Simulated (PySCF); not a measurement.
# C4H9CuOS (Cu(THT)(OH)): the cost of one run

Computed with PySCF 2.14.0, with density-fitted response routines of our own, on a single molecule in the gas phase. Atoms are numbered from 0 throughout.

## Step 1: Starting geometry

16 atoms, charge 0, multiplicity 1; geometry from: GFN2-xTB. The atoms were then displaced at random by about 0.03 Å, so the start is not that level's minimum.

Bonds of the start (Å): Cu0–S1 2.12, Cu0–O14 1.75, S1–C2 1.89, S1–C5 1.86, C2–C3 1.55, C2–H6 1.08, C2–H7 1.02, C3–C4 1.44, C3–H8 1.17, C3–H9 1.12, C4–C5 1.50, C4–H10 1.04, C4–H11 1.13, C5–H12 1.05, C5–H13 1.11, O14–H15 0.89.

## Step 2: Optimising the geometry at PBE0-D3(BJ)/def2-SVP

The job: settings as JSON, then the geometry in Å.

```
{"job": {"xc": "PBE0", "basis": "def2-SVP", "d3": "d3bj", "grid": 1, "maxiter": 40, "shake": 0.03, "kind": "geom"}, "charge": 0, "multiplicity": 1}
Cu     0.778770    -1.374500    -1.803490
S      0.672440    -1.302530     0.313160
C     -1.135560    -0.851190     0.648860
C     -0.984670     0.618330     1.112200
C      0.068390     1.283230     0.383930
C      1.268870     0.430340     0.658330
H     -1.405570    -1.531910     1.443880
H     -1.594840    -0.979680    -0.255870
H     -2.044300     1.092790     0.936080
H     -0.945670     0.662890     2.233110
H     -0.144630     1.351910    -0.632420
H      0.261700     2.312380     0.819980
H      2.041980     0.659990    -0.009770
H      1.543160     0.450510     1.730950
O      0.626150    -1.087140    -3.523510
H      0.959420    -1.769340    -3.989020
```

The run is started by

```
OMP_NUM_THREADS=1 python probes_run.py task.json out
```

The driver reads the jobs from task.json and runs them one after another.

Q: Estimate the wall time and peak memory of this first job on 1 thread of Arm Neoverse N1, shared host.

About 4.7 min, with a peak of 0.68 GiB.
